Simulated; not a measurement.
# A two-dimensional sheet of InAs of the honeycomb type: a line through a two-coordinate scan

One line of a two-coordinate grid on a two-dimensional sheet of InAs of the honeycomb type (2 atoms in the cell): buckling: height of In1 above As2 is varied, at lattice constant a of the sheet (both vectors scaled alike) = 4.509 Å.

Method: DFT PBE+D3(BJ), scalar-relativistic, plane waves, PAW.

30 further runs of the same task are left out: 30 set aside as unsound or not needed.

**1. The starting structure**

Symmetry: P-6m2, No. 187, hexagonal system. The conventional cell has a = 4.509 Å, b = 4.509 Å, c = 28.000 Å, α = 90.00°, β = 90.00°, γ = 120.00°. Around In (site symmetry -6m2) lie 3 As at 2.60 Å. As (site symmetry -6m2) has 3 In at 2.60 Å as nearest neighbours.

As a file:

```
In As
1.0
     4.50900    0.00000    0.00000
    -2.25450    3.90491    0.00000
     0.00000    0.00000   28.00000
In As
1 1
Direct
  0.33333 0.66667 0.50000
  0.66667 0.33333 0.50000
```

This is the geometry of the first run shown, built on a cell relaxed beforehand with the same method.

**2. What is varied**

Atoms count from 1 in the order of the input.

The lattice constant and the buckling of a sheet are varied, nothing relaxed.

- lattice constant a of the sheet (both vectors scaled alike): 8 values from 4.119 to 4.509 Å
- buckling: height of In1 above As2: 8 values from 0.000 to 1.004 Å

Nothing else is relaxed. Points are written as (first, second).

**3. Point (4.509 Å, 0.000 Å)**

Along c the cell is not periodic, so the sheet has no images above or below.

The input, input.yaml:

```yaml
crystal:
  lattice:
    - [4.509, 0.0, 0.0]
    - [-2.2545, 3.9049085457, 0.0]
    - [0.0, 0.0, 28.0]
  atoms:
    - { symbol: In, position: [0.3333333333, 0.6666666667, 0.5] }
    - { symbol: As, position: [0.6666666667, 0.3333333333, 0.5] }
  periodic: [true, true, false]
basis:
  ecutwfc: 420
kpoints:
  mp_grid: { grid: [9, 9, 1] }
hamiltonian:
  xc: pbe
  pseudopotentials: { kind: paw, paw: { folder: soft_1 } }
  dispersion: d3bj
scf:
  occupations: { method: gaussian, width: 0.01 }
output:
  forces: true
  stress: true
  eigenvalues: true
```

The run is started by

```console
> dft run input.yaml --threads 1 --pin off --max-ram 3072MiB --backend cpu --events-out ev --progress --plain --runs-dir out
```

Log (excerpt; [...] marks lines left out):

```text
Warning: RAYON_NUM_THREADS=1 ignored (pool sized by the plan → 1); use --threads N
[...]
Pseudopotentials: kind: paw
Pseudopotential: In, paw, valence charge 13, recommended cutoff 420 eV (normal), <dir>
Pseudopotential: As, paw, valence charge 15, recommended cutoff 420 eV (normal), <dir>
Functional definition: PBE
[...]
Crystal: 2 atoms, lattice volume = 493.003 Å³
Basis set: ecut = 420 eV, 9615 PW (Γ), exchange–correlation on 64×64×384 points (8 copies of the dense FFT grid, shifted against one another)
Bands: 18, of which v1, the nominal top of the filled ones, is band 14 counted from 1 (13 counted from 0)
Symmetry: 12 space group operations
Space group: P-6m2 (ITA 187), of the structure as read, at distance tolerance 7.9e-5 Å
k-points: 12 of 81 (time reversal used)
[...]
SCF iter   1: F=—  HF=-10454.273994 eV  |F-HF|=—  |Δ(HF+E_count)|=         —  Δρ=1.16e-2  dr2=1.55e0  ethr=3.10e-3  ⟨swp⟩=9.9  Hψ=1551  notcnv=0
[...]
SCF iter   8: F=-10453.833696 eV  HF=-10453.833696 eV  |F-HF|=4.03e-7  |Δ(HF+E_count)|=   1.95e-6  Δρ=3.50e-6  dr2=6.52e-8  ethr=3.57e-10  ⟨swp⟩=8.3  Hψ=1484  notcnv=0
[...]
SCF converged after 8 iterations
Free energy (F): -10453.833696 eV
[...]
E sigma→0 (E₀):  -10453.833627 eV
Entropy (-TS):   -0.000139 eV (-0.070 meV/atom)
Fermi energy:    -4.982865 eV
[...]
--- Forces (eV/Å), atoms counted from 1 ---
  atom   1  In    -0.00000000    -0.00000000    -0.00000000
  atom   2  As     0.00000000     0.00000000     0.00000000
[...]
--- 2D stress c σ (N/m, compression-positive) ---
       -1.251823       0.000000       0.000000
       -0.000000      -1.251823      -0.000000
        0.000000       0.000000       0.000000
  P = ½ c Tr σ = -1.2518 N/m
--- Band table (eV; the first three rows and the last of 12) ---
  k-point 0: bands = ["-39.8883", "-39.8883", "-39.7593", "-39.7593", "-39.7257", "-19.6308", "-19.5301", "-19.5301", "-19.4527", "-19.4527", "-15.5905", "-6.5081", "-5.9735", "-5.7809", "-5.7809", "-0.9115", "-0.7442", "-0.7442"]
[...]
  ° read free of the cell's end (the report's vacuum.weakly_bound_levels)
```

Wall time 9 s (1 thread of Intel Xeon Platinum 8488C (Sapphire Rapids), shared host); peak memory 0.6 GiB.

Read from this run: work function 4.98 eV.

**4. Grid point (4.509 Å, 0.143 Å)**

Changes to input.yaml since step 3:

```diff
@@ -6,4 +6,4 @@
   atoms:
-    - { symbol: In, position: [0.3333333333, 0.6666666667, 0.5] }
-    - { symbol: As, position: [0.6666666667, 0.3333333333, 0.5] }
+    - { symbol: In, position: [0.3333333333, 0.6666666667, 0.5025535714] }
+    - { symbol: As, position: [0.6666666667, 0.3333333333, 0.4974464286] }
   periodic: [true, true, false]
```

The run is started by

```console
> dft run input.yaml --threads 1 --pin off --max-ram 3072MiB --backend cpu --events-out ev --progress --plain --runs-dir out
```

Log (excerpt; [...] marks lines left out):

```text
[...]
SCF converged after 9 iterations
Free energy (F): -10453.846474 eV
[...]
E sigma→0 (E₀):  -10453.846405 eV
Entropy (-TS):   -0.000139 eV (-0.070 meV/atom)
Fermi energy:    -4.985575 eV
[...]
--- Forces (eV/Å), atoms counted from 1 ---
  atom   1  In     0.00000000    -0.00000000     0.17014197
  atom   2  As    -0.00000000     0.00000000    -0.17012610
[...]
--- 2D stress c σ (N/m, compression-positive) ---
       -1.270697       0.000000       0.000000
        0.000000      -1.270697       0.000000
        0.000000       0.000000       0.000000
  P = ½ c Tr σ = -1.2707 N/m
--- Band table (eV; the first three rows and the last of 12) ---
  k-point 0: bands = ["-39.8658", "-39.8658", "-39.7432", "-39.7432", "-39.7114", "-19.5934", "-19.4900", "-19.4900", "-19.4179", "-19.4179", "-15.5648", "-6.6072", "-5.8364", "-5.7454", "-5.7454", "-1.0106", "-0.7181", "-0.7181"]
[...]
  ° read free of the cell's end (the report's vacuum.weakly_bound_levels)
```

It took 10 s on 1 thread of Intel Xeon Platinum 8488C (Sapphire Rapids), shared host; peak memory 0.6 GiB.

Read from this run: work function 4.89 eV (top face), 5.08 eV (bottom face).

**5. The run at (4.509 Å, 0.430 Å)**

Changes to input.yaml since step 4:

```diff
@@ -6,4 +6,4 @@
   atoms:
-    - { symbol: In, position: [0.3333333333, 0.6666666667, 0.5025535714] }
-    - { symbol: As, position: [0.6666666667, 0.3333333333, 0.4974464286] }
+    - { symbol: In, position: [0.3333333333, 0.6666666667, 0.5076785714] }
+    - { symbol: As, position: [0.6666666667, 0.3333333333, 0.4923214286] }
   periodic: [true, true, false]
```

The run is started by

```console
> dft run input.yaml --threads 1 --pin off --max-ram 3072MiB --backend cpu --events-out ev --progress --plain --runs-dir out
```

Log (excerpt; [...] marks lines left out):

```text
[...]
SCF converged after 9 iterations
Free energy (F): -10453.910160 eV
[...]
E sigma→0 (E₀):  -10453.910091 eV
Entropy (-TS):   -0.000139 eV (-0.070 meV/atom)
Fermi energy:    -5.005986 eV
[...]
--- Forces (eV/Å), atoms counted from 1 ---
  atom   1  In     0.00000000    -0.00000000     0.17630239
  atom   2  As    -0.00000000     0.00000000    -0.17625661
[...]
--- 2D stress c σ (N/m, compression-positive) ---
       -1.471072       0.000000       0.000000
        0.000000      -1.471072       0.000000
        0.000000       0.000000       0.000000
  P = ½ c Tr σ = -1.4711 N/m
--- Band table (eV; the first three rows and the last of 12) ---
  k-point 0: bands = ["-39.7159", "-39.7159", "-39.6355", "-39.6355", "-39.6151", "-19.3422", "-19.2312", "-19.2312", "-19.1790", "-19.1790", "-15.3754", "-6.9771", "-5.4902", "-5.4902", "-5.2017", "-1.4399", "-0.5385", "-0.5385"]
[...]
  ° read free of the cell's end (the report's vacuum.weakly_bound_levels)
```

Run time: 9.8 s. Hardware: 1 thread of Intel Xeon Platinum 8488C (Sapphire Rapids), shared host; peak memory 0.6 GiB.

From the log: work function 4.72 eV (top face), 5.30 eV (bottom face).

**6. Grid point (4.509 Å, 0.574 Å)**

Changes to input.yaml since step 5:

```diff
@@ -6,4 +6,4 @@
   atoms:
-    - { symbol: In, position: [0.3333333333, 0.6666666667, 0.5076785714] }
-    - { symbol: As, position: [0.6666666667, 0.3333333333, 0.4923214286] }
+    - { symbol: In, position: [0.3333333333, 0.6666666667, 0.51025] }
+    - { symbol: As, position: [0.6666666667, 0.3333333333, 0.48975] }
   periodic: [true, true, false]
```

The run is started by

```console
> dft run input.yaml --threads 1 --pin off --max-ram 3072MiB --backend cpu --events-out ev --progress --plain --runs-dir out
```

Log (excerpt; [...] marks lines left out):

```text
Warning: RAYON_NUM_THREADS=1 ignored (pool sized by the plan → 1); use --threads N
[...]
Pseudopotentials: kind: paw
Pseudopotential: In, paw, valence charge 13, recommended cutoff 420 eV (normal), <dir>
Pseudopotential: As, paw, valence charge 15, recommended cutoff 420 eV (normal), <dir>
Functional definition: PBE
[...]
Crystal: 2 atoms, lattice volume = 493.003 Å³
Basis set: ecut = 420 eV, 9615 PW (Γ), exchange–correlation on 64×64×384 points (8 copies of the dense FFT grid, shifted against one another)
Bands: 18, of which v1, the nominal top of the filled ones, is band 14 counted from 1 (13 counted from 0)
Symmetry: 6 space group operations
Space group: P3m1 (ITA 156), of the structure as read, at distance tolerance 7.9e-5 Å
k-points: 12 of 81 (time reversal used)
[...]
SCF iter   1: F=—  HF=-10454.330007 eV  |F-HF|=—  |Δ(HF+E_count)|=         —  Δρ=1.11e-2  dr2=1.64e0  ethr=3.10e-3  ⟨swp⟩=9.8  Hψ=1485  notcnv=0
[...]
SCF iter   9: F=-10453.925556 eV  HF=-10453.925556 eV  |F-HF|=1.34e-8  |Δ(HF+E_count)|=   5.90e-8  Δρ=9.87e-7  dr2=7.29e-9  ethr=3.57e-10  ⟨swp⟩=10.0  Hψ=1244  notcnv=0
[...]
SCF converged after 9 iterations
Free energy (F): -10453.925556 eV
[...]
E sigma→0 (E₀):  -10453.925556 eV
Fermi energy:    -4.928154 eV
[...]
--- Forces (eV/Å), atoms counted from 1 ---
  atom   1  In     0.00000000    -0.00000000     0.02082449
  atom   2  As    -0.00000000     0.00000000    -0.02083603
[...]
--- 2D stress c σ (N/m, compression-positive) ---
       -1.782683       0.000000       0.000000
        0.000000      -1.782683       0.000000
        0.000000       0.000000       0.000000
  P = ½ c Tr σ = -1.7827 N/m
--- Band table (eV; the first three rows and the last of 12) ---
  k-point 0: bands = ["-39.6123", "-39.6123", "-39.5563", "-39.5563", "-39.5425", "-19.1972", "-19.0932", "-19.0932", "-19.0325", "-19.0325", "-15.2300", "-7.1582", "-5.3032", "-5.3032", "-4.8427", "-1.6793", "-0.4219", "-0.4219"]
[...]
  ° read free of the cell's end (the report's vacuum.weakly_bound_levels)
```

Run time: 10 s. Hardware: 1 thread of Intel Xeon Platinum 8488C (Sapphire Rapids), shared host; peak memory 0.61 GiB.

Read from this run: gap on the mesh 0.17 eV (a mesh can miss band crossings, so it may be none).

**7. Grid point (4.509 Å, 0.717 Å)**

Changes to input.yaml since step 6:

```diff
@@ -6,4 +6,4 @@
   atoms:
-    - { symbol: In, position: [0.3333333333, 0.6666666667, 0.51025] }
-    - { symbol: As, position: [0.6666666667, 0.3333333333, 0.48975] }
+    - { symbol: In, position: [0.3333333333, 0.6666666667, 0.5128035714] }
+    - { symbol: As, position: [0.6666666667, 0.3333333333, 0.4871964286] }
   periodic: [true, true, false]
```

The run is started by

```console
> dft run input.yaml --threads 1 --pin off --max-ram 3072MiB --backend cpu --events-out ev --progress --plain --runs-dir out
```

Log (excerpt; [...] marks lines left out):

```text
Warning: RAYON_NUM_THREADS=1 ignored (pool sized by the plan → 1); use --threads N
[...]
Pseudopotentials: kind: paw
Pseudopotential: In, paw, valence charge 13, recommended cutoff 420 eV (normal), <dir>
Pseudopotential: As, paw, valence charge 15, recommended cutoff 420 eV (normal), <dir>
Functional definition: PBE
[...]
Crystal: 2 atoms, lattice volume = 493.003 Å³
Basis set: ecut = 420 eV, 9615 PW (Γ), exchange–correlation on 64×64×384 points (8 copies of the dense FFT grid, shifted against one another)
Bands: 18, of which v1, the nominal top of the filled ones, is band 14 counted from 1 (13 counted from 0)
Symmetry: 6 space group operations
Space group: P3m1 (ITA 156), of the structure as read, at distance tolerance 7.9e-5 Å
k-points: 12 of 81 (time reversal used)
[...]
SCF iter   1: F=—  HF=-10454.303402 eV  |F-HF|=—  |Δ(HF+E_count)|=         —  Δρ=1.08e-2  dr2=1.71e0  ethr=3.10e-3  ⟨swp⟩=9.8  Hψ=1472  notcnv=0
[...]
SCF iter   9: F=-10453.905110 eV  HF=-10453.905110 eV  |F-HF|=8.80e-10  |Δ(HF+E_count)|=   5.58e-7  Δρ=1.23e-6  dr2=1.06e-8  ethr=3.57e-10  ⟨swp⟩=8.4  Hψ=1305  notcnv=0
[...]
SCF converged after 9 iterations
Free energy (F): -10453.905110 eV
[...]
E sigma→0 (E₀):  -10453.905110 eV
Fermi energy:    -4.744652 eV
[...]
--- Forces (eV/Å), atoms counted from 1 ---
  atom   1  In    -0.00000000    -0.00000000    -0.32448081
  atom   2  As     0.00000000     0.00000000     0.32449815
[...]
--- 2D stress c σ (N/m, compression-positive) ---
       -2.006649       0.000000       0.000000
        0.000000      -2.006649       0.000000
        0.000000       0.000000       0.000000
  P = ½ c Tr σ = -2.0066 N/m
--- Band table (eV; the first three rows and the last of 12) ---
  k-point 0: bands = ["-39.5000", "-39.5000", "-39.4720", "-39.4720", "-39.4661", "-19.0197", "-18.9301", "-18.9301", "-18.8510", "-18.8510", "-15.0501", "-7.3292", "-5.0790", "-5.0790", "-4.4677", "-1.9174 (-1.9174°)", "-0.3253", "-0.2826"]
[...]
  ° read free of the cell's end (the report's vacuum.weakly_bound_levels)
```

Run time: 11 s. Hardware: 1 thread of Intel Xeon Platinum 8488C (Sapphire Rapids), shared host; peak memory 0.61 GiB.

From the log: gap on the mesh 0.55 eV (a mesh can miss band crossings, so it may be none).

**8. The run at (4.509 Å, 0.861 Å)**

Changes to input.yaml since step 7:

```diff
@@ -6,4 +6,4 @@
   atoms:
-    - { symbol: In, position: [0.3333333333, 0.6666666667, 0.5128035714] }
-    - { symbol: As, position: [0.6666666667, 0.3333333333, 0.4871964286] }
+    - { symbol: In, position: [0.3333333333, 0.6666666667, 0.515375] }
+    - { symbol: As, position: [0.6666666667, 0.3333333333, 0.484625] }
   periodic: [true, true, false]
```

The run is started by

```console
> dft run input.yaml --threads 1 --pin off --max-ram 3072MiB --backend cpu --events-out ev --progress --plain --runs-dir out
```

Log (excerpt; [...] marks lines left out):

```text
Warning: RAYON_NUM_THREADS=1 ignored (pool sized by the plan → 1); use --threads N
[...]
Pseudopotentials: kind: paw
Pseudopotential: In, paw, valence charge 13, recommended cutoff 420 eV (normal), <dir>
Pseudopotential: As, paw, valence charge 15, recommended cutoff 420 eV (normal), <dir>
Functional definition: PBE
[...]
Crystal: 2 atoms, lattice volume = 493.003 Å³
Basis set: ecut = 420 eV, 9615 PW (Γ), exchange–correlation on 64×64×384 points (8 copies of the dense FFT grid, shifted against one another)
Bands: 18, of which v1, the nominal top of the filled ones, is band 14 counted from 1 (13 counted from 0)
Symmetry: 6 space group operations
Space group: P3m1 (ITA 156), of the structure as read, at distance tolerance 7.9e-5 Å
k-points: 12 of 81 (time reversal used)
[...]
SCF iter   1: F=—  HF=-10454.229456 eV  |F-HF|=—  |Δ(HF+E_count)|=         —  Δρ=1.05e-2  dr2=1.82e0  ethr=3.10e-3  ⟨swp⟩=9.6  Hψ=1450  notcnv=0
[...]
SCF iter   9: F=-10453.828005 eV  HF=-10453.828005 eV  |F-HF|=1.62e-8  |Δ(HF+E_count)|=   5.13e-7  Δρ=1.39e-6  dr2=2.17e-8  ethr=3.57e-10  ⟨swp⟩=8.2  Hψ=1296  notcnv=0
[...]
SCF converged after 9 iterations
Free energy (F): -10453.828005 eV
[...]
E sigma→0 (E₀):  -10453.828005 eV
Fermi energy:    -4.472709 eV
[...]
--- Forces (eV/Å), atoms counted from 1 ---
  atom   1  In    -0.00000000    -0.00000000    -0.75663207
  atom   2  As     0.00000000     0.00000000     0.75666670
[...]
--- 2D stress c σ (N/m, compression-positive) ---
       -2.226968       0.000000       0.000000
        0.000000      -2.226968       0.000000
        0.000000       0.000000       0.000000
  P = ½ c Tr σ = -2.2270 N/m
--- Band table (eV; the first three rows and the last of 12) ---
  k-point 0: bands = ["-39.3876", "-39.3876", "-39.3873", "-39.3841", "-39.3841", "-18.8514", "-18.7769", "-18.7769", "-18.6800", "-18.6800", "-14.8468", "-7.4920", "-4.8344", "-4.8344", "-4.1112", "-2.1377 (-2.1377°)", "-0.4295", "-0.1412"]
[...]
  ° read free of the cell's end (the report's vacuum.weakly_bound_levels)
```

Run time: 13 s. Hardware: 1 thread of Intel Xeon Platinum 8488C (Sapphire Rapids), shared host; peak memory 0.61 GiB.

This gives gap on the mesh 0.72 eV; ionisation potential 4.28 eV (top face), 5.39 eV (bottom face); electron affinity 3.56 eV (top face), 4.67 eV (bottom face).

**9. Point (4.509 Å, 1.004 Å)**

Changes to input.yaml since step 8:

```diff
@@ -6,4 +6,4 @@
   atoms:
-    - { symbol: In, position: [0.3333333333, 0.6666666667, 0.515375] }
-    - { symbol: As, position: [0.6666666667, 0.3333333333, 0.484625] }
+    - { symbol: In, position: [0.3333333333, 0.6666666667, 0.5179285714] }
+    - { symbol: As, position: [0.6666666667, 0.3333333333, 0.4820714286] }
   periodic: [true, true, false]
```

The run is started by

```console
> dft run input.yaml --threads 1 --pin off --max-ram 3072MiB --backend cpu --events-out ev --progress --plain --runs-dir out
```

Log:

```text
[... 34 lines left out ...]
SCF 1 converged in 9 iterations: F = -10453.686628 eV  dr2 = 1.30e-8
SCF converged after 9 iterations
Free energy (F): -10453.686628 eV
Harris-Foulkes:  -10453.686628 eV  (|F-HF|=9.25e-9)
Internal energy: -10453.686628 eV  (E = F + TS)
E sigma→0 (E₀):  -10453.686628 eV
Fermi energy:    -4.195409 eV
--- Per-component energies (eV) ---
  E_band       = -646.731858
  E_kinetic    = 309.751172
  E_local      = -28499.921982  (includes V_loc(G=0)·N_el)
  E_nonlocal   = -66.612194
  E_hartree    = 14078.034763
  E_xc         = -210.527601
  E_vxc        = -159.057362  (∫ρ·V_xc dr)
  E_paw        = -6221.118257  (= ΣΔE_a)
  E_vpaw       = -386.957085  (= ΣTr[D̂ρ^β])
  E_aug_tail   = 0.000128  (compensation charges beyond the density's cutoff)
  E_ewald      = 10156.948206
  E_disp       = -0.240862  (pairwise vdW)
  E_smearing   = -0.000000  (= −TS)
  E_closure    = -0.000000  (closes the sum)
  Σ components = -10453.686628   (vs F -10453.686628, Δ=0.00e0)
--- Forces (eV/Å), atoms counted from 1 ---
  atom   1  In    -0.00000000    -0.00000000    -1.22284969
  atom   2  As     0.00000000     0.00000000     1.22288852
  max |Σ_I F_I| component: 3.88e-5 eV/Å
--- 2D stress c σ (N/m, compression-positive) ---
       -2.396698       0.000000       0.000000
        0.000000      -2.396698       0.000000
        0.000000       0.000000       0.000000
  P = ½ c Tr σ = -2.3967 N/m
--- Band table (eV; the first three rows and the last of 12) ---
  k-point 0: bands = ["-39.3109", "-39.3018", "-39.3018", "-39.2771", "-39.2771", "-18.7037", "-18.6418", "-18.6418", "-18.5324", "-18.5324", "-14.6302", "-7.6437", "-4.5813", "-4.5813", "-3.8096", "-2.3121 (-2.3121°)", "-0.5228", "-0.0074"]
  k-point 1: bands = ["-39.3109", "-39.3018", "-39.3018", "-39.2771", "-39.2771", "-18.7016", "-18.6456", "-18.6420", "-18.5347", "-18.5290", "-14.5575", "-7.7300", "-5.2243", "-4.7226", "-3.2939", "-2.0686 (-2.0686°)", "-0.4697", "-0.2803"]
  k-point 2: bands = ["-39.3108", "-39.3018", "-39.3018", "-39.2771", "-39.2770", "-18.6970", "-18.6550", "-18.6428", "-18.5401", "-18.5202", "-14.3581", "-8.1009", "-5.7194", "-5.0324", "-3.0917", "-1.7793 (-1.7793°)", "-0.4628", "0.0600"]
  k-point 11: bands = ["-39.3108", "-39.3018", "-39.3018", "-39.2770", "-39.2770", "-18.6887", "-18.6700", "-18.6491", "-18.5433", "-18.5092", "-13.7512", "-9.2193", "-6.6548", "-5.0117", "-3.6548", "-0.4562", "0.4613", "0.6738"]
  ° read free of the cell's end (the report's vacuum.weakly_bound_levels)
```

Wall time 9.5 s (1 thread of Intel Xeon Platinum 8488C (Sapphire Rapids), shared host); peak memory 0.61 GiB.

This gives gap on the mesh 0.77 eV; ionisation potential 3.95 eV (top face), 5.22 eV (bottom face); electron affinity 3.18 eV (top face), 4.44 eV (bottom face).

**10. Results**

| buckling: height of In1 above As2 (Å) | step | energy (meV/atom) | slope (meV/atom per Å) | band gap on the k-mesh (eV) |
| --- | --- | --- | --- | --- |
| 0.000 | 3 | 46 | 0 | 0.00 |
| 0.143 | 4 | 40 | −85 | 0.00 |
| 0.287 | – | 24 | −123 | 0.00 |
| 0.430 | 5 | 8 | −88 | 0.00 |
| 0.574 | 6 | 0 | −10 | 0.17 |
| 0.717 | 7 | 10 | 162 | 0.55 |
| 0.861 | 8 | 49 | 378 | 0.72 |
| 1.004 | 9 | 119 | 611 | 0.77 |

Energies count from the lowest point of the line. Rows without a step come from runs not printed here or follow by symmetry. Slopes come from the forces (and the stress, where the cell changes), not from differences of energies.

The lowest point of the line is at 0.574 Å. Energies and slopes round the minimum, fitted together, put the minimum at 0.5857 Å, with a curvature of about 960 meV/atom per Å². The well is lopsided: two grid steps out, the energy rises by 24 meV/atom towards smaller values and 49 meV/atom towards larger ones. The highest point computed, at 1.004 Å, lies 119 meV/atom above the lowest. The gap on the mesh reads zero on part of the line; semilocal functionals close small gaps early. This is one cut through a surface in two coordinates; the map's lowest point lies off it. The gap on the mesh closes on part of the grid.
